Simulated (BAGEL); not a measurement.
**GaHClOF (SMILES [OH][Ga]([F])[Cl]) at HF/3-21G (density fitting with qzvpp-jkfit)**

Aim: the vertical electron affinity of GaHClOF at HF/3-21G (density fitting with qzvpp-jkfit), from 2 runs. 

The calculation is run with BAGEL 1.2.2.

3 further runs of the same task are left out: 1 that didn't finish, 2 set aside as unsound or not needed.

**1. The structure to begin with**

GaHClOF: 5 atoms, total charge 0, spin state singlet. As SMILES, `[OH][Ga]([F])[Cl]`. The shape is that of a PBE0-D4/def2-TZVP optimisation. This is one conformer, not always the lowest.

Bond lengths: O1–Ga2 1.761 Å, Ga2–F3 1.733 Å, Ga2–Cl4 2.115 Å, O1–H5 0.961 Å. Angles: O1–Ga2–F3 117.4°, O1–Ga2–Cl4 124.1°, F3–Ga2–Cl4 118.5°, Ga2–O1–H5 113.2°.

**2. A single-point energy at HF/3-21G (density fitting with qzvpp-jkfit)**

File input.json:

```json
{ "bagel" : [

{
  "title" : "molecule",
  "basis" : "3-21g",
  "df_basis" : "qzvpp-jkfit",
  "angstrom" : true,
  "geometry" : [
    { "atom" : "O", "xyz" : [   -0.411400,   -1.212900,    0.567400 ] },
    { "atom" : "Ga", "xyz" : [    0.024700,    0.194000,   -0.397200 ] },
    { "atom" : "F", "xyz" : [   -0.341800,    0.143700,   -2.089800 ] },
    { "atom" : "Cl", "xyz" : [    0.960300,    1.923100,    0.382300 ] },
    { "atom" : "H", "xyz" : [   -0.182000,   -1.121400,    1.495800 ] }
  ]
},
{ "title" : "hf" },
{ "title" : "print", "file" : "orbitals.molden", "orbitals" : true }

]}
```

Command:

```bash
$ BAGEL_NUM_THREADS=1 BAGEL input.json > input.out
```

What it wrote:

```text
* using 1 threads per process

  ===============================================================
  ===============================================================

  *** Geometry ***

  { "atom" : "O", "xyz" : [     -0.777433,     -2.292049,      1.072231 ] },
  { "atom" : "Ga", "xyz" : [      0.046676,      0.366607,     -0.750599 ] },
  { "atom" : "F", "xyz" : [     -0.645908,      0.271554,     -3.949150 ] },
  { "atom" : "Cl", "xyz" : [      1.814704,      3.634132,      0.722442 ] },
  { "atom" : "H", "xyz" : [     -0.343930,     -2.119139,      2.826652 ] },

  Number of auxiliary basis functions:      566

  Since a DF basis is specified, we compute 2- and 3-index integrals:
    o Being stored without compression. Storage requirement is 0.014 GB

  Number of basis functions:       55
  Number of electrons      :       66

    * METHOD: MOLECULE                             0.24

  *** RHF ***

  === Nuclear Repulsion ===
   365.1829676796

      * DIIS with orbital gradients will be used.

  === RHF iteration (3-21g) ===
      0      -2545.02384605          0.02955259           0.07
      1      -2545.16375220          0.01879693           0.06
      2      -2545.23432221          0.00101696           0.06
      3      -2545.23483496          0.00038386           0.06
      4      -2545.23490008          0.00010714           0.06
      5      -2545.23490618          0.00003898           0.06
      6      -2545.23490713          0.00001414           0.06
      7      -2545.23490729          0.00000301           0.07
      8      -2545.23490729          0.00000153           0.07
      9      -2545.23490729          0.00000042           0.06
     10      -2545.23490729          0.00000016           0.06
     11      -2545.23490729          0.00000006           0.06
     12      -2545.23490729          0.00000002           0.06
     13      -2545.23490729          0.00000001           0.06
    * SCF iteration converged.

    * Permanent dipole moment:
           (   -0.074976,     0.242297,    -0.907928) a.u.

    * METHOD: HF                                   1.09

    * METHOD: PRINT                                0.01

  ===============================================================
```

Run time: 1.6 s. Hardware: 1 thread of AMD EPYC 7B13 (Zen 3), shared host; peak memory 0.11 GiB.

**3. The doublet anion at the same level**

input.json: that of step 2 with these lines changed.

```diff
@@ -15,3 +15,3 @@
 },
-{ "title" : "hf" },
+{ "title" : "uhf", "charge" : -1, "nopen" : 1 },
 { "title" : "print", "file" : "orbitals.molden", "orbitals" : true }
```

Command:

```bash
$ BAGEL_NUM_THREADS=1 BAGEL input.json > input.out
```

What it wrote:

```text
* using 1 threads per process

  ===============================================================
  ===============================================================

  *** Geometry ***

  { "atom" : "O", "xyz" : [     -0.777433,     -2.292049,      1.072231 ] },
  { "atom" : "Ga", "xyz" : [      0.046676,      0.366607,     -0.750599 ] },
  { "atom" : "F", "xyz" : [     -0.645908,      0.271554,     -3.949150 ] },
  { "atom" : "Cl", "xyz" : [      1.814704,      3.634132,      0.722442 ] },
  { "atom" : "H", "xyz" : [     -0.343930,     -2.119139,      2.826652 ] },

  Number of auxiliary basis functions:      566

  Since a DF basis is specified, we compute 2- and 3-index integrals:
    o Being stored without compression. Storage requirement is 0.014 GB

  Number of basis functions:       55
  Number of electrons      :       66

    * METHOD: MOLECULE                             0.24

  *** Open-shell HF ***

  === Nuclear Repulsion ===
   365.1829676796

      * DIIS with orbital gradients will be used.

  === UHF iteration (3-21g) ===
      0      -2544.93208366          0.06254365           0.14
      1      -2545.10131389          0.04005550           0.13
      2      -2545.15493048          0.02510339           0.13
      3      -2545.18768634          0.00081504           0.15
      4      -2545.18799695          0.00044829           0.13
      5      -2545.18811400          0.00017001           0.13
      6      -2545.18815482          0.00007524           0.13
      7      -2545.18816230          0.00003478           0.13
      8      -2545.18816395          0.00001275           0.13
      9      -2545.18816412          0.00000564           0.13
     10      -2545.18816413          0.00000288           0.15
     11      -2545.18816415          0.00000132           0.21
     12      -2545.18816415          0.00000102           0.12
     13      -2545.18816415          0.00000087           0.12
     14      -2545.18816416          0.00000080           0.13
     15      -2545.18816416          0.00000071           0.13
     16      -2545.18816416          0.00000058           0.13
     17      -2545.18816417          0.00000034           0.13
     18      -2545.18816417          0.00000017           0.12
     19      -2545.18816417          0.00000008           0.12
     20      -2545.18816417          0.00000003           0.12
     21      -2545.18816417          0.00000002           0.12
     22      -2545.18816417          0.00000001           0.13
     23      -2545.18816417          0.00000001           0.12
    * SCF iteration converged.

    * S^2 (UHF) is 0.7562

    * Permanent dipole moment:
           (   -0.008263,     0.175120,    -0.380103) a.u.

    * METHOD: UHF                                  3.39

    * METHOD: PRINT                                0.01

  ===============================================================
```

Wall time 3.9 s (1 thread of AMD EPYC 7B13 (Zen 3), shared host); peak memory 0.11 GiB.

**4. Outcome**

Level: HF/3-21G (density fitting with qzvpp-jkfit).

| quantity | value |
| --- | --- |
| singlet GaHClOF: total energy | -2545.23491 Eh |
| singlet GaHClOF: dipole moment | 2.40 D |
| singlet GaHClOF: HOMO energy | -13.14 eV |
| singlet GaHClOF: LUMO energy | 1.56 eV |
| singlet GaHClOF: HOMO–LUMO gap | 14.71 eV |
| doublet anion: total energy | -2545.18816 Eh |
| doublet anion: ⟨S²⟩ | 0.756 |
| vertical electron affinity (to the doublet anion) | -1.272 eV |

The anion lies 1.27 eV (123 kJ/mol) above the neutral: the electron isn't bound at this level, and such a value depends on the basis. Without diffuse functions anions come out too high. Hartree–Fock misses the correlation that binds many anions.
